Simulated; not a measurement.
# CaBiAuC (element-swapped structure): how the settings move a relaxation

Question: which choices in the input matter for CaBiAuC (element-swapped structure)?

Method: reference: DFT PBE, plane waves, PAW, scalar-relativistic, no spin polarisation.

1 further run of the same task is left out (for a known fault of the program).

## Step 1: The system as given

The structure is tetragonal, space group P4/nmm (No. 129). The conventional cell has a = 3.914 Å, b = 3.914 Å, c = 14.034 Å, α = 90.00°, β = 90.00°, γ = 90.00°. Au (site symmetry -4m2) has 4 Bi at 2.37 Å as nearest neighbours. Bi (site symmetry 4mm) is surrounded by 4 Au at 2.37 Å. C (site symmetry -4m2) is surrounded by 4 Ca at 2.40 Å. Around Ca (site symmetry 4mm) lie 4 C at 2.40 Å.

Structure file:

```
Au Bi C Ca
1.0
     2.76761    2.76761    0.00000
     2.76761   -2.76761    0.00000
     0.00000    0.00000  -14.03425
Au Bi C Ca
2 2 2 2
Cartesian
  1.3838 0.0000 0.0000
  4.1514 0.0000 0.0000
  2.7676 -1.3838 -12.7024
  2.7676 1.3838 -1.3318
  1.3838 0.0000 -7.0171
  4.1514 0.0000 -7.0171
  2.7676 -1.3838 -8.4121
  2.7676 1.3838 -5.6221
```

## Step 2: Reference

File input.yaml:

```yaml
crystal:
  lattice:
    - [2.767607, 2.767607, 0.0]
    - [2.767607, -2.767607, 0.0]
    - [0.0, 0.0, -14.034245]
  atoms:
    - { symbol: Au, position: [0.25, 0.25, 0.0] }
    - { symbol: Au, position: [0.75, 0.75, 0.0] }
    - { symbol: Bi, position: [0.25, 0.75, 0.9051] }
    - { symbol: Bi, position: [0.75, 0.25, 0.0949] }
    - { symbol: C, position: [0.25, 0.25, 0.5] }
    - { symbol: C, position: [0.75, 0.75, 0.5] }
    - { symbol: Ca, position: [0.25, 0.75, 0.5994] }
    - { symbol: Ca, position: [0.75, 0.25, 0.4006] }
  symmetry: { tolerance: 0.0003 }
kpoints:
  mp_grid: { grid: [5, 5, 2], shift: [0, 0, 0] }
magnetization:
  spin_polarized: false
scf:
  occupations: { method: fermi_dirac }
hamiltonian:
  pseudopotentials: { kind: paw }
  xc: pbe
basis:
  ecutwfc: 420
output:
  forces: true
  stress: true
  eigenvalues: true
  write_density: true
  write_potential: true
  elf: true
  volumetric_format: npy
relax:
  max_steps: 40
  cell: {}
```

Command:

```sh
> dft run input.yaml --threads 1 --pin off --max-ram 2560MiB --backend cpu --events-out ev --progress --plain --runs-dir out
```

Standard output, cut to the lines that bear on the results:

```text
Warning: RAYON_NUM_THREADS=1 ignored (pool sized by the plan → 1); use --threads N
[...]
Pseudopotentials: kind: paw
Pseudopotential: Au, paw, valence charge 19, recommended cutoff 420 eV (normal), Au.paw
Pseudopotential: Bi, paw, valence charge 15, recommended cutoff 420 eV (normal), Bi.paw
Pseudopotential: C, paw, valence charge 4, recommended cutoff 420 eV (normal), C.paw
Pseudopotential: Ca, paw, valence charge 10, recommended cutoff 420 eV (normal), Ca.paw
Functional definition: PBE
[...]
Crystal: 8 atoms, lattice volume = 214.995 Å³
Basis set: ecut = 420 eV, 4247 PW (Γ), exchange–correlation on 54×54×192 points (8 copies of the dense FFT grid, shifted against one another)
Bands: 58, of which v1, the nominal top of the filled ones, is band 48 counted from 1 (47 counted from 0)
Symmetry: 16 space group operations
Space group: P4/nmm (ITA 129), of the structure as read, at distance tolerance 1.8e-3 Å
k-points: 12 of 50
[...]
SCF iter   1: F=—  HF=-55209.598693 eV  |F-HF|=—  |Δ(HF+E_count)|=         —  Δρ=6.99e-3  dr2=9.09e-1  ethr=1.77e-3  ⟨swp⟩=9.8  Hψ=3131  notcnv=0
[...]
relax step   1: F+E_penalty+E_count = -55209.58019345 eV  Δ(F+E_penalty+E_count) = +0.000e0 eV  max|allowed force component| = 1.667e1 eV/Å  Δτ_max = 0.0000 Å  P = +37.760 GPa  Ω = 214.995 Å³  (8 SCF iters, dr2 threshold 1.00e-7 eV, accepted)
[...]
--- Forces (eV/Å), atoms counted from 1 ---
  atom   1  Au    -0.00000000     0.00000000    -0.00000000
  atom   2  Au    -0.00000000     0.00000000     0.00000000
  atom   3  Bi     0.00000000    -0.00000000    -0.00103437
  atom   4  Bi     0.00000000     0.00000000     0.00103437
  atom   5  C      0.00000000     0.00000000     0.00000000
  atom   6  C      0.00000000     0.00000000    -0.00000000
  atom   7  Ca     0.00000000    -0.00000000     0.00264381
  atom   8  Ca     0.00000000    -0.00000000    -0.00264381
[...]
--- Stress (GPa, compression-positive) ---
       -0.026899       0.000000       0.000000
       -0.000000      -0.026899       0.000000
        0.000000       0.000000       0.006980
  P = ⅓ Tr σ = -0.0156 GPa (-0.156 kbar)
--- Band table (eV; the first three rows and the last of 12) ---
[...]
--- Relaxed structure (9 steps of the walk, 9 accepted, 1 SCFs on fresh bases) ---
  F+E_penalty+E_count = -55221.17889129 eV   max|allowed force component| = 2.644e-3 eV/Å   (the final SCF, on the basis selected at the relaxed cell)
  cell:  # Å, volume = 214.2758 Å³
    - [2.7283448770671295, 2.7283448770671295, 0.0]
    - [2.7283448770671295, -2.7283448770671295, 0.0]
    - [0.0, 0.0, -14.39277719509753]
  atoms:
    - { symbol: Au, position: [0.25, 0.25, -2.6459509868630993e-19] }
    - { symbol: Au, position: [0.75, 0.75, -2.6459509868630993e-19] }
    - { symbol: Bi, position: [0.25, 0.75, 0.8399495456955317] }
    - { symbol: Bi, position: [0.75, 0.25, 0.16005045430446824] }
    - { symbol: C, position: [0.25, 0.25, 0.4999999999999999] }
    - { symbol: C, position: [0.75, 0.75, 0.4999999999999999] }
    - { symbol: Ca, position: [0.25, 0.75, 0.6019455985369223] }
    - { symbol: Ca, position: [0.75, 0.25, 0.3980544014630778] }
```

Wall time 61 s (1 thread of Intel Xeon Gold 6455B (Sapphire Rapids), shared host); peak memory 0.57 GiB.

## Step 3: Changing settings: xc rpbe

input.yaml, as its differences from that of step 2:

```diff
@@ -23,3 +23,3 @@
   pseudopotentials: { kind: paw }
-  xc: pbe
+  xc: rpbe
 basis:
@@ -30,6 +30,2 @@
   eigenvalues: true
-  write_density: true
-  write_potential: true
-  elf: true
-  volumetric_format: npy
 relax:
```

Command:

```sh
> dft run input.yaml --threads 1 --pin off --max-ram 2560MiB --backend cpu --events-out ev --progress --plain --runs-dir out
```

Standard output, cut to the lines that bear on the results:

```text
Warning: RAYON_NUM_THREADS=1 ignored (pool sized by the plan → 1); use --threads N
[...]
[... 5 set-up lines as earlier in the session ...]
Functional definition: RPBE
[...]
Crystal: 8 atoms, lattice volume = 214.995 Å³
Basis set: ecut = 420 eV, 4247 PW (Γ), exchange–correlation on 54×54×192 points (8 copies of the dense FFT grid, shifted against one another)
Bands: 58, of which v1, the nominal top of the filled ones, is band 48 counted from 1 (47 counted from 0)
[... 1 set-up line as earlier in the session ...]
[...]
       -0.000000       0.000000       0.027234
  P = ⅓ Tr σ = 0.0077 GPa (0.077 kbar)
--- Band table (eV; the first three rows and the last of 12) ---
[...]
--- Relaxed structure (9 steps of the walk, 9 accepted, 1 SCFs on fresh bases) ---
  F+E_penalty+E_count = -55291.99094138 eV   max|allowed force component| = 4.660e-3 eV/Å   (the final SCF, on the basis selected at the relaxed cell)
  cell:  # Å, volume = 223.8143 Å³
    - [2.777103505955686, 2.777103505955686, 0.0]
    - [2.777103505955686, -2.777103505955686, 0.0]
    - [0.0, 0.0, -14.51021051792106]
  atoms:
    - { symbol: Au, position: [0.25, 0.25, -4.7318101589887606e-20] }
    - { symbol: Au, position: [0.75, 0.75, -4.731810158988759e-20] }
    - { symbol: Bi, position: [0.25, 0.75, 0.8423601898522292] }
    - { symbol: Bi, position: [0.75, 0.25, 0.1576398101477711] }
    - { symbol: C, position: [0.25, 0.25, 0.5000000000000001] }
    - { symbol: C, position: [0.75, 0.75, 0.5000000000000001] }
    - { symbol: Ca, position: [0.25, 0.75, 0.6005157120952932] }
    - { symbol: Ca, position: [0.75, 0.25, 0.3994842879047071] }
```

Run time: 56 s. Hardware: 1 thread of Intel Xeon Gold 6455B (Sapphire Rapids), shared host; peak memory 0.56 GiB.

A change of functional puts the total energy on another scale; the final volume goes from 214.28 to 223.81 Å³.

## Step 4: Changing settings: lower_state_search standard

input.yaml, as its differences from that of step 2:

```diff
@@ -21,2 +21,3 @@
   occupations: { method: fermi_dirac }
+  lower_state_search: standard
 hamiltonian:
```

Command:

```sh
> dft run input.yaml --threads 1 --pin off --max-ram 2560MiB --backend cpu --events-out ev --progress --plain --runs-dir out
```

Standard output, cut to the lines that bear on the results:

```text
Warning: RAYON_NUM_THREADS=1 ignored (pool sized by the plan → 1); use --threads N
[...]
[... 6 set-up lines as earlier in the session ...]
[...]
Crystal: 8 atoms, lattice volume = 214.995 Å³
Basis set: ecut = 420 eV, 4247 PW (Γ), exchange–correlation on 54×54×192 points (8 copies of the dense FFT grid, shifted against one another)
Bands: 58, of which v1, the nominal top of the filled ones, is band 48 counted from 1 (47 counted from 0)
[... 1 set-up line as earlier in the session ...]
[...]
        0.000000       0.000000       0.006980
  P = ⅓ Tr σ = -0.0156 GPa (-0.156 kbar)
--- Band table (eV; the first three rows and the last of 12) ---
[...]
--- Relaxed structure (9 steps of the walk, 9 accepted, 1 SCFs on fresh bases) ---
  F+E_penalty+E_count = -55221.17889129 eV   max|allowed force component| = 2.644e-3 eV/Å   (the final SCF, on the basis selected at the relaxed cell)
  cell:  # Å, volume = 214.2758 Å³
    - [2.7283448770671295, 2.7283448770671295, 0.0]
    - [2.7283448770671295, -2.7283448770671295, 0.0]
    - [0.0, 0.0, -14.39277719509753]
  atoms:
    - { symbol: Au, position: [0.25, 0.25, -2.6459509868630993e-19] }
    - { symbol: Au, position: [0.75, 0.75, -2.6459509868630993e-19] }
    - { symbol: Bi, position: [0.25, 0.75, 0.8399495456955317] }
    - { symbol: Bi, position: [0.75, 0.25, 0.16005045430446824] }
    - { symbol: C, position: [0.25, 0.25, 0.4999999999999999] }
    - { symbol: C, position: [0.75, 0.75, 0.4999999999999999] }
    - { symbol: Ca, position: [0.25, 0.75, 0.6019455985369223] }
    - { symbol: Ca, position: [0.75, 0.25, 0.3980544014630778] }
```

Wall time 65 s (1 thread of Intel Xeon Gold 6455B (Sapphire Rapids), shared host); peak memory 0.57 GiB.

The changed input (search for lower states) leaves the energy the same to the digits printed. Cost: 82 SCF cycles against 74.

## Step 5: Changed: eigensolver.kind davidson, ecutrho_ratio 9, basis.precision f64

input.yaml, as its differences from that of step 2:

```diff
@@ -21,2 +21,3 @@
   occupations: { method: fermi_dirac }
+  eigensolver: { kind: davidson }
 hamiltonian:
@@ -26,2 +27,4 @@
   ecutwfc: 420
+  ecutrho_ratio: 9
+  precision: f64
 output:
```

Command:

```sh
> dft run input.yaml --threads 1 --pin off --max-ram 2560MiB --backend cpu --events-out ev --progress --plain --runs-dir out
```

Standard output, cut to the lines that bear on the results:

```text
Warning: RAYON_NUM_THREADS=1 ignored (pool sized by the plan → 1); use --threads N
[...]
[... 6 set-up lines as earlier in the session ...]
[...]
Crystal: 8 atoms, lattice volume = 214.995 Å³
Basis set: ecut = 420 eV, 4247 PW (Γ), exchange–correlation on 80×80×288 points (8 copies of the dense FFT grid, shifted against one another)
Bands: 58, of which v1, the nominal top of the filled ones, is band 48 counted from 1 (47 counted from 0)
[... 1 set-up line as earlier in the session ...]
[...]
        0.000000      -0.026620       0.000000
        0.000000       0.000000       0.006107
  P = ⅓ Tr σ = -0.0157 GPa (-0.157 kbar)
--- Band table (eV; the first three rows and the last of 12) ---
[...]
--- Relaxed structure (9 steps of the walk, 9 accepted, 1 SCFs on fresh bases) ---
  F+E_penalty+E_count = -55221.17866837 eV   max|allowed force component| = 3.006e-3 eV/Å   (the final SCF, on the basis selected at the relaxed cell)
  cell:  # Å, volume = 214.2716 Å³
    - [2.7282926018418894, 2.7282926018418894, 0.0]
    - [2.7282926018418894, -2.7282926018418894, 0.0]
    - [0.0, 0.0, -14.393047307091967]
  atoms:
    - { symbol: Au, position: [0.25, 0.25, -5.794053255904598e-21] }
    - { symbol: Au, position: [0.75, 0.75, -5.794053255904598e-21] }
    - { symbol: Bi, position: [0.25, 0.75, 0.8399472298891899] }
    - { symbol: Bi, position: [0.75, 0.25, 0.16005277011080996] }
    - { symbol: C, position: [0.25, 0.25, 0.5] }
    - { symbol: C, position: [0.75, 0.75, 0.5] }
    - { symbol: Ca, position: [0.25, 0.75, 0.6019507094643586] }
    - { symbol: Ca, position: [0.75, 0.25, 0.3980492905356415] }
```

Run time: 92 s. Hardware: 1 thread of Intel Xeon Gold 6455B (Sapphire Rapids), shared host; peak memory 0.77 GiB.

Changing the solver, numerical grids and arithmetic precision leaves the energy as it was (0.0 meV/atom). Cost: 80 SCF cycles against 74, 92 s against 61 s.

## Step 6: Comparison

```
                                                               run     ending   energy change  pressure (GPa)  gap (eV)  force (eV/Å)  cycles  time
                                                         reference  converged               0             0.0      0.00          0.00      74  61 s
                                                        1: xc rpbe  converged  not comparable             0.0      0.00          0.00      77  56 s
                                    2: lower_state_search standard  converged    0.0 meV/atom             0.0      0.00          0.00      82  65 s
3: eigensolver.kind davidson, ecutrho_ratio 9, basis.precision f64  converged    0.0 meV/atom             0.0      0.00          0.00      80  92 s
```

Times don't compare one to one where runs were asked for different outputs or read a saved state (see the inputs); cycles may leave out searches for a lower state.

**Reading.** Of the converged runs whose energies compare with the reference's, none moves it noticeably.

The reference has limits of its own: its mesh is coarse for a cell with so small a gap or none.
